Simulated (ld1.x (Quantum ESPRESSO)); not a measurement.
**Hf: generating and testing a TM potential**

Task: generate the file, and judge it by its errors in other configurations, its logarithmic derivatives, its ghosts and its cutoff.

Program: ld1.x (Quantum ESPRESSO) 7.5. Reference atom: PBE, scalar-relativistic, spherical and spin-unpolarised. All values are calculated.

## Step 1: Settings

Typed settings, in words:

- element: hafnium (Hf, Z = 72)
- type: norm-conserving Troullier–Martins (Kleinman–Bylander form)
- frozen core: [Xe] 4f14
- valence charge: 4
- reference configuration: 5d2 6s2 6p0
- partial waves: 6s (bound): rc 2.45 bohr; 6p (bound, empty): rc 3.80 bohr; 5d (bound): rc 2.15 bohr
- local potential: all-electron potential smoothed inside 2.45 bohr (lloc = -1)
- core correction: Bessel-smoothed model core inside 2.05 bohr

The nodes and maxima of the atom's own shells, from an earlier all-electron run, set the scale for the radii.

All-electron outer shells of the reference configuration (PBE, scalar-relativistic, ld1.x):

```csv
shell,level (eV),outermost node (bohr),outermost maximum (bohr)
5p,-35.57,0.60,1.16
4f,-16.83,–,0.45
6s,-5.11,1.37,2.89
5d,-2.69,0.67,1.69
6p,-1.40,1.66,4.05
```

## Step 2: The generation run

The input, Hf.in:

```
 &input
   title='Hf', zed=72., rel=1, dft='PBE', iswitch=3,
   config='[Xe] 4f14 5d2 6s2 6p0',
   nld=3, rlderiv=4.10, eminld=-2.0, emaxld=5.0, deld=0.02
 /
 &inputp
   pseudotype=2, tm=.true., lloc=-1, rcloc=2.45,
   nlcc=.true., new_core_ps=.true., rcore=2.05,
   file_pseudopw='Hf.UPF', file_wfcaegen='ae.wfc', file_wfcncgen='nc.wfc', file_beta='beta', file_chi='chi'
 /
3
6S  1  0   2.00   0.00  2.45  2.45  0.0
6P  2  1   0.00   0.00  3.80  3.80  0.0
5D  3  2   2.00   0.00  2.15  2.15  0.0
 &test
   configts(1)='5d2 6s2 6p0'
 /
```

Started as:

```console
ld1.x < Hf.in > Hf.out
```

The output, Hf.out (without the banner and most projector matrices):

```text
     Program LD1 v.7.5
     --------------------------- All-electron run ----------------------------

     Hf
     scalar relativistic calculation

     atomic number is 72.00
     dft =PBE   lsd =0 sic =0 latt =0  beta=0.20 tr2=1.0E-14
     Exchange-correlation= PBE
                           (   1   4   3   4   0   0   0)
     mesh =1271 r(mesh) =  99.31870 a.u. xmin = -7.00 dx = 0.01250
     1 Ry =  13.60569312 eV, c = 137.03599908

     n l     nl                  e(Ry)          e(Ha)          e(eV)
     1 0     1S 1( 2.00)     -4798.6110     -2399.3055    -65288.4286
     2 0     2S 1( 2.00)      -820.6457      -410.3228    -11165.4529
     2 1     2P 1( 6.00)      -720.5158      -360.2579     -9803.1172
     3 0     3S 1( 2.00)      -186.9869       -93.4935     -2544.0869
     3 1     3P 1( 6.00)      -157.0786       -78.5393     -2137.1631
     4 0     4S 1( 2.00)       -37.6716       -18.8358      -512.5485
     4 1     4P 1( 6.00)       -27.8617       -13.9309      -379.0778
     3 2     3D 1(10.00)      -121.7032       -60.8516     -1655.8558
     5 0     5S 1( 2.00)        -4.9256        -2.4628       -67.0155
     5 1     5P 1( 6.00)        -2.6146        -1.3073       -35.5735
     4 2     4D 1(10.00)       -15.1900        -7.5950      -206.6705
     4 3     4F 1(14.00)        -1.2373        -0.6187       -16.8347
     5 2     5D 1( 2.00)        -0.1976        -0.0988        -2.6887
     6 0     6S 1( 2.00)        -0.3754        -0.1877        -5.1082
     6 1     6P 1( 0.00)        -0.1026        -0.0513        -1.3962

     final scf error:  9.5E-15 reached in  28 iterations

     Etot =  -30156.442974 Ry,  -15078.221487 Ha, -410299.308785 eV

     Ekin =   33046.727666 Ry,   16523.363833 Ha,  449623.635342 eV
     Encl =  -74400.522534 Ry,  -37200.261267 Ha,-1012270.677782 eV
     Eh   =   11812.508265 Ry,    5906.254132 Ha,  160717.362466 eV
     Exc  =    -615.156371 Ry,    -307.578186 Ha,   -8369.628810 eV

     normalization and overlap integrals

     s(1S/1S) =  1.000000  <r> =   0.0190  <r2> =    0.0005  r(max) =   0.0120
     s(2S/2S) =  1.000000  <r> =   0.0804  <r2> =    0.0076  r(max) =   0.0679
     s(2P/2P) =  1.000000  <r> =   0.0717  <r2> =    0.0063  r(max) =   0.0556
     s(3S/3S) =  1.000000  <r> =   0.2086  <r2> =    0.0498  r(max) =   0.1917
     s(3P/3P) =  1.000000  <r> =   0.2085  <r2> =    0.0504  r(max) =   0.1893
     s(4S/4S) =  1.000000  <r> =   0.4682  <r2> =    0.2475  r(max) =   0.4375
     s(4P/4P) =  1.000000  <r> =   0.4976  <r2> =    0.2818  r(max) =   0.4599
     s(3D/3D) =  1.000000  <r> =   0.1890  <r2> =    0.0419  r(max) =   0.1550
     s(5S/5S) =  1.000000  <r> =   1.1348  <r2> =    1.4495  r(max) =   1.0109
     s(5P/5P) =  1.000000  <r> =   1.3423  <r2> =    2.0507  r(max) =   1.1599
     s(4D/4D) =  1.000000  <r> =   0.5352  <r2> =    0.3323  r(max) =   0.4716
     s(4F/4F) =  1.000000  <r> =   0.6773  <r2> =    0.5953  r(max) =   0.4542
     s(5D/5D) =  1.000000  <r> =   2.5139  <r2> =    7.9530  r(max) =   1.6876
     s(6S/6S) =  1.000000  <r> =   3.4500  <r2> =   13.5887  r(max) =   2.8888
     s(6P/6P) =  1.000000  <r> =   5.1293  <r2> =   30.7367  r(max) =   4.0484

     ------------------------ End of All-electron run ------------------------

     --------------------- Generating NC pseudopotential ---------------------

      Generating local potential from pseudized AE potential:
      Matching radius rcloc =   2.4500

      Local pseudo, rcloc= 2.456 Estimated cut-off energy=     4.09 Ry

      Computing core charge for nlcc:

       r > 2.06 : true rho core
      Core charge pseudized with two Bessel functions
      Integrated core pseudo-charge :  10.54

      Wfc   6S  rcut= 2.456  Using Troullier-Martins method

      Wfc   6P  rcut= 3.756  Using Troullier-Martins method

      Wfc   5D  rcut= 2.167  Using Troullier-Martins method

     ------------------- End of pseudopotential generation -------------------

     [... the all-electron block is printed once more ...]


     Computing logarithmic derivative in   4.12515
     Computing logarithmic derivative in   4.12515
     Computing the partial wave expansion
     R is outside the sphere for l=    0 j= 0.00
     R is outside the sphere for l=    1 j= 0.00
     R is outside the sphere for l=    2 j= 0.00

     ---------------------- Testing the pseudopotential ----------------------

     Hf
     scalar relativistic calculation

     atomic number is 72.00   valence charge is  4.00
     dft =PBE   lsd =0 sic =0 latt =0  beta=0.20 tr2=1.0E-14
     mesh =1271 r(mesh) =  99.31870 xmin = -7.00 dx = 0.01250

     n l     nl             e AE (Ry)        e PS (Ry)    De AE-PS (Ry)
     3 2     5D   1( 2.00)       -0.19761       -0.19761       -0.00000
     1 0     6S   1( 2.00)       -0.37544       -0.37544        0.00000
     2 1     6P   1( 0.00)       -0.10262       -0.10262        0.00000

     eps = 7.1E-17  iter =  4

     Etot =  -30156.442974 Ry,  -15078.221487 Ha, -410299.308785 eV
     Etotps =   -19.091759 Ry,      -9.545880 Ha,    -259.756619 eV

     Ekin =       5.015113 Ry,       2.507556 Ha,      68.234086 eV
     Encl =     -12.825979 Ry,      -6.412989 Ha,    -174.506329 eV
     Ehrt =       4.857289 Ry,       2.428645 Ha,      66.086786 eV
     Ecxc =     -15.902374 Ry,      -7.951187 Ha,    -216.362822 eV
     (Ecc =     -13.369459 Ry,      -6.684729 Ha,    -181.900750 eV)
     Epseu=      -0.235809 Ry,      -0.117904 Ha,      -3.208339 eV

     ---------------------- End of pseudopotential test ----------------------
```

Wall time 1.9 s (1 thread of Neoverse-V2, shared host). This counts the later configuration tests of the new file too.

All-electron and pseudo partial waves u(r) = r·R(r), from the program's wave files:

```
r (bohr)    6p AE   6p PS    6s AE   6s PS
   0.190  -0.0551  0.0016  -0.0881  0.0200
   0.380   0.1107  0.0065   0.1714  0.0410
   0.570   0.0128  0.0148  -0.0423  0.0640
   0.760  -0.1247  0.0266  -0.2450  0.0902
   0.950  -0.1889  0.0422  -0.2735  0.1210
   1.140  -0.1826  0.0619  -0.1788  0.1582
   1.330  -0.1317  0.0859  -0.0305  0.2040
   1.520  -0.0587  0.1144   0.1256  0.2601
   1.710   0.0215  0.1472   0.2659  0.3267
   1.900   0.1002  0.1841   0.3810  0.4002
   2.090   0.1731  0.2240   0.4692  0.4724
   2.280   0.2380  0.2658   0.5326  0.5327
   2.470   0.2943  0.3075   0.5744  0.5744
   2.660   0.3421  0.3473   0.5984  0.5984
   2.850   0.3817  0.3832   0.6079  0.6079
   3.040   0.4136  0.4138   0.6055  0.6055
   3.230   0.4384  0.4383   0.5940  0.5940
   3.420   0.4567  0.4566   0.5754  0.5754
   3.610   0.4692  0.4692   0.5517  0.5517
   3.800   0.4767  0.4767   0.5243  0.5243
   3.990   0.4798  0.4798   0.4947  0.4947
   4.180   0.4791  0.4791   0.4637  0.4637
   4.370   0.4753  0.4753   0.4324  0.4324
   4.560   0.4689  0.4689   0.4014  0.4014
   4.750   0.4605  0.4605   0.3711  0.3711
   4.940   0.4504  0.4504   0.3420  0.3420
```

[end of part 1 of 2]
